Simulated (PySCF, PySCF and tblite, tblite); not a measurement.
# C₄H₃NOSe: a path driven as rotation about a bond, and NMR exchange

How fast is rotation about a bond in C₄H₃NOSe (`O=Cc1cc[se]n1`), and when do the exchanging lines merge?

Programs: PySCF 2.14.0 with density-fitted response routines of our own, and tblite 0.8.0. All values are computed, except where a source is named. Atoms count from 0 throughout.

## Step 1: The molecule as given

10 atoms, charge 0, multiplicity 1; geometry from: force field or distance geometry start.

Bonds of the start (Å): C1–C2 1.48, C1–H7 1.08, C2–C3 1.34, C2–N6 1.33, C3–C4 1.35, C3–H8 1.13, C4–H9 1.09, C4–Se5 1.91, O0–C1 1.26, Se5–N6 1.84.

## Step 2: GFN2-xTB relaxation, start minimum

Job settings and geometry (Å):

```
{"job": {"xc": "GFN2-xTB", "basis": "xTB", "kind": "relax"}, "charge": 0, "multiplicity": 1}
O      2.333600    -1.093600     0.099100
C      1.870400     0.076900     0.014200
C      0.418400     0.339000    -0.012100
C     -0.511600    -0.623100     0.018800
C     -1.810000    -0.244400    -0.009000
Se    -1.882400     1.658400    -0.132500
N     -0.041200     1.586800    -0.099800
H      2.570600     0.902300    -0.009500
H     -0.241900    -1.714600     0.096600
H     -2.697100    -0.883100     0.011600
```

Run with:

```
$ OMP_NUM_THREADS=1 python ens_run.py task.json out
```

One launch serves the whole session.

The log of the run:

```text
step      E/eV     max force
  0    -549.35420    5.136
  1    -549.61578    4.455
  2    -549.75145    1.416
  3    -549.78714    0.615
  4    -549.80078    0.323
  5    -549.81115    0.342
  6    -549.81798    0.269
  7    -549.82365    0.189
  8    -549.82651    0.180
  9    -549.82909    0.195
 10    -549.83117    0.192
 11    -549.83326    0.164
 12    -549.83539    0.145
 13    -549.83734    0.122
 14    -549.83872    0.113
 15    -549.83967    0.122
 16    -549.84057    0.116
 17    -549.84143    0.087
 18    -549.84203    0.075
 19    -549.84240    0.071
 20    -549.84268    0.050
 21    -549.84289    0.041
 22    -549.84299    0.024
 23    -549.84302    0.013
 24    -549.84303    0.008
 25    -549.84304    0.006
 26    -549.84304    0.004
 27    -549.84304    0.003
```

Gain 0.489 eV; displacement 0.09 Å root mean square.

## Step 3: Relaxed scan, rotation

Job settings and geometry (Å):

```
{"job": {"xc": "GFN2-xTB", "basis": "xTB", "coordinate": [["t", [3, 2, 1, 0], 0.25], ["t", [3, 2, 1, 7], 0.25], ["t", [6, 2, 1, 0], 0.25], ["t", [6, 2, 1, 7], 0.25]], "kind": "drive"}, "charge": 0, "multiplicity": 1}
O      2.382393    -1.022382     0.092841
C      1.873067     0.066660     0.022249
C      0.427131     0.309332    -0.014518
C     -0.547837    -0.724926     0.032560
C     -1.814302    -0.232889    -0.015779
Se    -1.760255     1.613937    -0.125417
N     -0.006105     1.549610    -0.094997
H      2.469397     0.995104    -0.021679
H     -0.279491    -1.764154     0.098643
H     -2.735116    -0.785637     0.003570
```

The log of the run:

```text
point  coordinate     E/eV
  0    -75.200     -549.82648
  1    -60.400     -549.78167
  2    -45.500     -549.71936
  3    -30.400     -549.65478
  4    -15.200     -549.60441
  5      0.000     -549.57941
  6     15.300     -549.58334
  7     30.400     -549.60967
  8     45.500     -549.64643
  9     60.400     -549.68041
 10     75.300     -549.70290
 11     90.100     -549.71048
```

The highest point is number 5, 5.7 kcal/mol above the first.

## Step 4: Nudged elastic band, leg 1

The job, as its differences from that of step 3:

```diff
@@ -1,2 +1,2 @@
-{"job": {"xc": "GFN2-xTB", "basis": "xTB", "coordinate": [["t", [3, 2, 1, 0], 0.25], ["t", [3, 2, 1, 7], 0.25], ["t", [6, 2, 1, 0], 0.25], ["t", [6, 2, 1, 7], 0.25]], "kind": "drive"}, "charge": 0, "multiplicity": 1}
+{"job": {"xc": "GFN2-xTB", "basis": "xTB", "kind": "neb"}, "charge": 0, "multiplicity": 1}
 O      2.382393    -1.022382     0.092841
```

The log of the run:

```text
image   E - E0 / eV
  0       0.0000
  1       0.0652
  2       0.1939
  3       0.2647
  4       0.2294
  5       0.1608
  6       0.1324
```

The highest point is number 3, 6.1 kcal/mol above the first.

## Step 5: Saddle search, leg 1

Job settings and geometry (Å):

```
{"job": {"xc": "GFN2-xTB", "basis": "xTB", "kind": "saddle"}, "charge": 0, "multiplicity": 1}
O      2.591391    -0.381011    -0.868078
C      1.882624     0.047828    -0.006913
C      0.421137     0.307517    -0.130143
C     -0.547045    -0.671732     0.212845
C     -1.817237    -0.200260     0.057827
Se    -1.774400     1.543317    -0.535648
N     -0.000648     1.477188    -0.524240
H      2.268425     0.270703     1.010145
H     -0.290765    -1.661067     0.547511
H     -2.733482    -0.732483     0.236695
```

The log of the run:

```text
step      E/eV     max force
  0    -549.57836   0.0466
  1    -549.57781   0.1153
  2    -549.57797   0.0204
  3    -549.57791   0.0356
  4    -549.57792   0.0014
lowest wavenumbers (cm-1): -120.9 133.4 202.6 355.7 389.3 468.6
```

Point group C1; 1 imaginary mode, 121i cm⁻¹, carried by O0, H7, C1. Steps downhill from it reached both ends.

## Step 6: Shieldings, start: PBE0/pcSseg-1

Job settings and geometry (Å):

```
{"job": {"kind": "nmr", "xc": "PBE0", "basis": "pcSseg-1", "pop": false}, "charge": 0, "multiplicity": 1}
O      2.382393    -1.022382     0.092841
C      1.873067     0.066660     0.022249
C      0.427131     0.309332    -0.014518
C     -0.547837    -0.724926     0.032560
C     -1.814302    -0.232889    -0.015779
Se    -1.760255     1.613937    -0.125417
N     -0.006105     1.549610    -0.094997
H      2.469397     0.995104    -0.021679
H     -0.279491    -1.764154     0.098643
H     -2.735116    -0.785637     0.003570
```

The log of the run:

```text
coarse grid: 45768 points
cycle   1  E = -2684.6840443715  dE =  4.300e-01  |g| = 1.054e+00  |ddm| = 3.521e+00
cycle   2  E = -2684.1983253574  dE =  4.857e-01  |g| = 1.784e+00  |ddm| = 3.144e+00
cycle   3  E = -2684.8075432364  dE = -6.092e-01  |g| = 3.450e-01  |ddm| = 2.726e+00
cycle   4  E = -2684.8248261159  dE = -1.728e-02  |g| = 1.647e-01  |ddm| = 4.151e-01
cycle   5  E = -2684.8290305110  dE = -4.204e-03  |g| = 7.085e-02  |ddm| = 1.833e-01
cycle   6  E = -2684.8301708140  dE = -1.140e-03  |g| = 1.860e-02  |ddm| = 6.798e-02
cycle   7  E = -2684.8302529761  dE = -8.216e-05  |g| = 5.334e-03  |ddm| = 2.304e-02
cycle   8  E = -2684.8302601951  dE = -7.219e-06  |g| = 1.653e-03  |ddm| = 6.637e-03
final grid: 96224 points
cycle   9  E = -2684.8302944039  dE =  1.505e-06  |g| = 2.961e-03  |ddm| = 5.206e-03
cycle  10  E = -2684.8302883388  dE =  6.065e-06  |g| = 5.762e-03  |ddm| = 8.767e-03
cycle  11  E = -2684.8302965871  dE = -8.248e-06  |g| = 3.696e-04  |ddm| = 5.949e-03
cycle  12  E = -2684.8302966171  dE = -2.993e-08  |g| = 1.065e-04  |ddm| = 3.990e-04
cycle  13  E = -2684.8302966194  dE = -2.385e-09  |g| = 1.003e-05  |ddm| = 9.119e-05
cycle  14  E = -2684.8302966195  dE = -3.183e-11  |g| = 6.014e-06  |ddm| = 1.715e-05
converged SCF energy = -2684.8302966195

GIAO shielding tensors (ppm)
atom      isotropic    diamagn.    paramagn.     s11        s22        s33       span
  0 O     -339.531     399.734    -739.265   -967.373   -421.843    370.624   1337.996
  1 C       -4.916     241.818    -246.735    -96.758     -4.306     86.315    183.072
  2 C       12.235     256.743    -244.508    -54.351     -2.337     93.393    147.744
  3 C       56.203     251.533    -195.330    -28.562     42.387    154.786    183.348
  4 C       19.666     256.352    -236.686    -84.982      5.542    138.438    223.420
  5 Se     732.493    2996.933   -2264.439    301.805    881.344   1014.332    712.527
  6 N     -133.419     327.748    -461.167   -442.283   -179.553    221.579    663.863
  7 H       21.485      26.205      -4.719     18.613     21.708     24.135      5.522
  8 H       23.470      31.705      -8.235     19.934     23.021     27.457      7.523
  9 H       22.679      30.469      -7.790     19.732     21.104     27.201      7.470
```

Wall time 26 s (1 thread of Arm Neoverse N1, shared host); peak memory 0.82 GiB.

In short: HOMO -7.73 eV, LUMO -2.23 eV; dipole 3.48 D.

## Step 7: Shieldings, saddle of leg 1: PBE0/pcSseg-1

Job settings and geometry (Å):

```
{"job": {"kind": "nmr", "xc": "PBE0", "basis": "pcSseg-1", "pop": false}, "charge": 0, "multiplicity": 1}
O      2.592539    -0.330549    -0.891436
C      1.883114     0.046449    -0.007204
C      0.421046     0.310920    -0.121246
C     -0.547684    -0.666003     0.227814
C     -1.817163    -0.199554     0.054418
Se    -1.775077     1.536609    -0.560037
N     -0.000790     1.474115    -0.534402
H      2.269590     0.212764     1.020997
H     -0.293751    -1.652372     0.573774
H     -2.731824    -0.732380     0.237323
```

The log of the run:

```text
coarse grid: 45768 points
cycle   1  E = -2684.6735858197  dE =  4.266e-01  |g| = 1.045e+00  |ddm| = 3.502e+00
cycle   2  E = -2684.2513967789  dE =  4.222e-01  |g| = 1.731e+00  |ddm| = 2.301e+00
cycle   3  E = -2684.7955743542  dE = -5.442e-01  |g| = 3.259e-01  |ddm| = 1.889e+00
cycle   4  E = -2684.8111467378  dE = -1.557e-02  |g| = 1.263e-01  |ddm| = 2.892e-01
cycle   5  E = -2684.8138538220  dE = -2.707e-03  |g| = 4.478e-02  |ddm| = 1.703e-01
cycle   6  E = -2684.8144446408  dE = -5.908e-04  |g| = 1.008e-02  |ddm| = 5.641e-02
cycle   7  E = -2684.8144630538  dE = -1.841e-05  |g| = 4.496e-03  |ddm| = 1.166e-02
cycle   8  E = -2684.8144681379  dE = -5.084e-06  |g| = 1.541e-03  |ddm| = 4.942e-03
final grid: 96224 points
cycle   9  E = -2684.8144747187  dE =  1.738e-06  |g| = 3.240e-03  |ddm| = 3.941e-03
cycle  10  E = -2684.8144656640  dE =  9.055e-06  |g| = 7.166e-03  |ddm| = 8.017e-03
cycle  11  E = -2684.8144769487  dE = -1.128e-05  |g| = 3.336e-04  |ddm| = 5.718e-03
cycle  12  E = -2684.8144769755  dE = -2.681e-08  |g| = 5.316e-05  |ddm| = 3.227e-04
cycle  13  E = -2684.8144769760  dE = -5.580e-10  |g| = 1.036e-05  |ddm| = 5.063e-05
converged SCF energy = -2684.8144769760

GIAO shielding tensors (ppm)
atom      isotropic    diamagn.    paramagn.     s11        s22        s33       span
  0 O     -417.493     395.249    -812.742  -1130.266   -488.974    366.761   1497.027
  1 C      -15.065     243.751    -258.816   -106.783    -30.637     92.225    199.009
  2 C       11.399     257.285    -245.885    -61.541     -5.999    101.737    163.278
  3 C       61.526     252.565    -191.039    -15.274     53.279    146.572    161.846
  4 C       19.656     255.922    -236.265    -90.596      6.016    143.549    234.145
  5 Se     751.851    2996.951   -2245.100    259.598    912.654   1083.302    823.704
  6 N      -98.623     325.859    -424.482   -366.087   -145.233    215.451    581.538
  7 H       20.725      26.070      -5.344     17.499     20.824     23.854      6.355
  8 H       24.456      31.450      -6.994     21.897     23.920     27.551      5.654
  9 H       22.592      30.314      -7.722     19.495     21.378     26.904      7.409
```

Wall time 25 s (1 thread of Arm Neoverse N1, shared host); peak memory 0.83 GiB.

This run: HOMO -7.67 eV, LUMO -1.51 eV; dipole 4.02 D.

## Step 8: Shieldings, end: PBE0/pcSseg-1

Job settings and geometry (Å):

```
{"job": {"kind": "nmr", "xc": "PBE0", "basis": "pcSseg-1", "pop": false}, "charge": 0, "multiplicity": 1}
O      2.763002     0.685975    -0.527893
C      1.879788     0.025986    -0.054237
C      0.436154     0.268945    -0.194830
C     -0.543478    -0.572463     0.403392
C     -1.810241    -0.152738     0.137494
Se    -1.750220     1.368433    -0.913313
N      0.000287     1.293736    -0.893800
H      2.096555    -0.871402     0.562426
H     -0.296414    -1.436630     0.994754
H     -2.729949    -0.601154     0.464372
```

The log of the run:

```text
coarse grid: 45768 points
cycle   1  E = -2684.6663205365  dE =  4.507e-01  |g| = 1.070e+00  |ddm| = 3.540e+00
cycle   2  E = -2684.1764067268  dE =  4.899e-01  |g| = 1.814e+00  |ddm| = 3.453e+00
cycle   3  E = -2684.8014781216  dE = -6.251e-01  |g| = 3.371e-01  |ddm| = 2.912e+00
cycle   4  E = -2684.8178725753  dE = -1.639e-02  |g| = 1.403e-01  |ddm| = 3.592e-01
cycle   5  E = -2684.8213921568  dE = -3.520e-03  |g| = 4.868e-02  |ddm| = 1.955e-01
cycle   6  E = -2684.8220964558  dE = -7.043e-04  |g| = 1.110e-02  |ddm| = 6.248e-02
cycle   7  E = -2684.8221184242  dE = -2.197e-05  |g| = 4.355e-03  |ddm| = 1.100e-02
cycle   8  E = -2684.8221227185  dE = -4.294e-06  |g| = 1.091e-03  |ddm| = 4.538e-03
final grid: 96224 points
cycle   9  E = -2684.8221482384  dE =  6.409e-07  |g| = 2.088e-03  |ddm| = 3.582e-03
cycle  10  E = -2684.8221449607  dE =  3.278e-06  |g| = 4.456e-03  |ddm| = 5.661e-03
cycle  11  E = -2684.8221491411  dE = -4.180e-06  |g| = 3.451e-04  |ddm| = 3.957e-03
cycle  12  E = -2684.8221491686  dE = -2.744e-08  |g| = 6.631e-05  |ddm| = 3.053e-04
cycle  13  E = -2684.8221491695  dE = -9.368e-10  |g| = 1.510e-05  |ddm| = 7.135e-05
converged SCF energy = -2684.8221491695

GIAO shielding tensors (ppm)
atom      isotropic    diamagn.    paramagn.     s11        s22        s33       span
  0 O     -371.908     393.045    -764.953  -1075.116   -428.428    387.820   1462.937
  1 C        2.492     243.476    -240.985    -86.565      6.969     87.072    173.638
  2 C       15.479     255.092    -239.612    -54.509      5.528     95.419    149.929
  3 C       51.549     253.073    -201.523    -26.490     33.390    147.748    174.238
  4 C       17.616     255.892    -238.276    -92.676      4.285    141.240    233.916
  5 Se     725.185    2996.959   -2271.774    212.877    887.407   1075.273    862.395
  6 N     -136.550     325.369    -461.919   -466.849   -170.596    227.796    694.644
  7 H       21.259      27.499      -6.240     18.130     22.124     23.522      5.392
  8 H       23.852      31.530      -7.678     21.756     23.152     26.647      4.891
  9 H       22.510      30.326      -7.816     19.149     21.248     27.134      7.985
```

Run time: 25 s. Hardware: 1 thread of Arm Neoverse N1, shared host; peak memory 0.83 GiB.

This run: HOMO -7.61 eV, LUMO -2.32 eV; dipole 5.07 D.

## Step 9: Barriers, rates and exchange

Job settings and geometry (Å):

```
{"job": {"smiles": "O=Cc1cc[se]n1", "charge": 0, "mult": 1, "motion": "rotation", "what": "aryl carbonyl or vinyl", "atoms": [2, 1], "drives": [{"terms": [["t", [3, 2, 1, 0], 0.25], ["t", [3, 2, 1, 7], 0.25], ["t", [6, 2, 1, 0], 0.25], ["t", [6, 2, 1, 7], 0.25]], "by": 180, "n": 12}], "study": "path", "level": {"kind": "nmr", "xc": "PBE0", "basis": "pcSseg-1"}, "fields": [250, 270, 360], "first": 0, "seed": 331, "kind": "path"}, "charge": 0, "multiplicity": 1}
O      2.382393    -1.022382     0.092841
C      1.873067     0.066660     0.022249
C      0.427131     0.309332    -0.014518
C     -0.547837    -0.724926     0.032560
C     -1.814302    -0.232889    -0.015779
Se    -1.760255     1.613937    -0.125417
N     -0.006105     1.549610    -0.094997
H      2.469397     0.995104    -0.021679
H     -0.279491    -1.764154     0.098643
H     -2.735116    -0.785637     0.003570
```

The log of the run:

```text
stationary points (kcal/mol above the start)
  n  kind          group   xTB      DFT    lowest mode
  0  minimum      Cs       0.00     0.00      99.9
  1  saddle       C1       6.11     9.95    -120.9
  2  minimum      Cs       3.05     5.13      83.8

GFN2-xTB energies: T/K, barrier G, reaction G (kcal/mol), k forward, k back (1/s)
 150.00     5.72     2.90   2.94e+04   4.91e+08
 200.00     5.77     2.88   4.09e+06   5.78e+09
 250.00     5.85     2.87   8.06e+07    2.6e+10
 298.15     5.93     2.86    5.6e+08   6.98e+10
 350.00     6.03     2.85   2.51e+09   1.51e+11
 400.00     6.14     2.84   7.41e+09   2.65e+11
 500.00     6.37     2.83   3.41e+10   5.89e+11

PBE0/pcSseg-1 + D3(BJ) energies: T/K, barrier G, reaction G (kcal/mol), k forward, k back (1/s)
 150.00     9.55     4.98     0.0754   1.34e+06
 200.00     9.61     4.96        262   6.88e+07
 250.00     9.69     4.95   3.56e+04   7.52e+08
 298.15     9.77     4.94   8.61e+05   3.58e+09
 350.00     9.87     4.93   1.01e+07    1.2e+10
 400.00     9.97     4.92   5.93e+07   2.89e+10
 500.00    10.21     4.91   7.17e+08      1e+11
```

Barriers by level (kcal/mol; entropies in cal/(mol K)). Zero-point and thermal terms come from xTB in every row. ΔG‡ leaves symmetry out; the rate counts equivalent paths (a factor of 2); effective ΔG‡, where given, is the barrier that would give that rate by Eyring's equation alone:

```csv
level,ΔE‡,with zero-point,ΔH‡,ΔS‡,ΔG‡ (298 K),ΔE of reaction,k at 298 K (1/s),effective ΔG‡
GFN2-xTB,6.11,5.64,5.30,-2.1,5.93,3.05,5.6e+08,5.52
PBE0/pcSseg-1 + D3(BJ),9.95,9.48,9.13,-2.1,9.77,5.13,8.6e+05,9.36
```

Sites that the driver pairs across this motion, and where their lines would merge (no couplings; faster rotations or exchange between molecules can average them sooner):

```csv
nucleus,sites: shielding (ppm),proton frequency (MHz),spread (Hz),coalescence (K),lines at 298 K
¹⁷O,O0: -339.5; O0 (end): -371.9,360,1581,not given,–
¹³C,C1: -4.9; C1 (end): 2.5,360,671,not given,–
⁷⁷Se,Se5: 732; Se5 (end): 725,360,504,not given,–
¹³C,C3: 56.2; C3 (end): 51.5,360,421,not given,–
¹³C,C2: 12.2; C2 (end): 15.5,360,294,not given,–
¹³C,C4: 19.7; C4 (end): 17.6,360,186,not given,–
¹H,H8: 23.47; H8 (end): 23.85,360,137,not given,–
¹⁵N,N6: -133.4; N6 (end): -136.6,360,114,not given,–
```

A dash: the driver gave no coalescence for this row (it judged the minor form too scarce).

Rows that set an atom against itself at the end compare its shielding in the two forms.

Lines of quadrupolar nuclei are broad, so their coalescence could hardly be seen.

## Step 10: What came out

```
                        quantity                             value
barrier (PBE0/pcSseg-1 + D3(BJ))  ΔE‡ 9.9, ΔG‡(298 K) 9.8 kcal/mol
              barrier (GFN2-xTB)                  ΔE‡ 6.1 kcal/mol
                   rate at 298 K                       8.6e+05 s⁻¹
                 end of the path       5.1 kcal/mol from the start
```

What this shows: DFT puts the top 9.9 kcal/mol above the start (xTB: 6.1); the rate from the DFT barrier is 8.6e+05 s⁻¹ at 298 K. An error of 1.4 kcal/mol changes that rate tenfold.
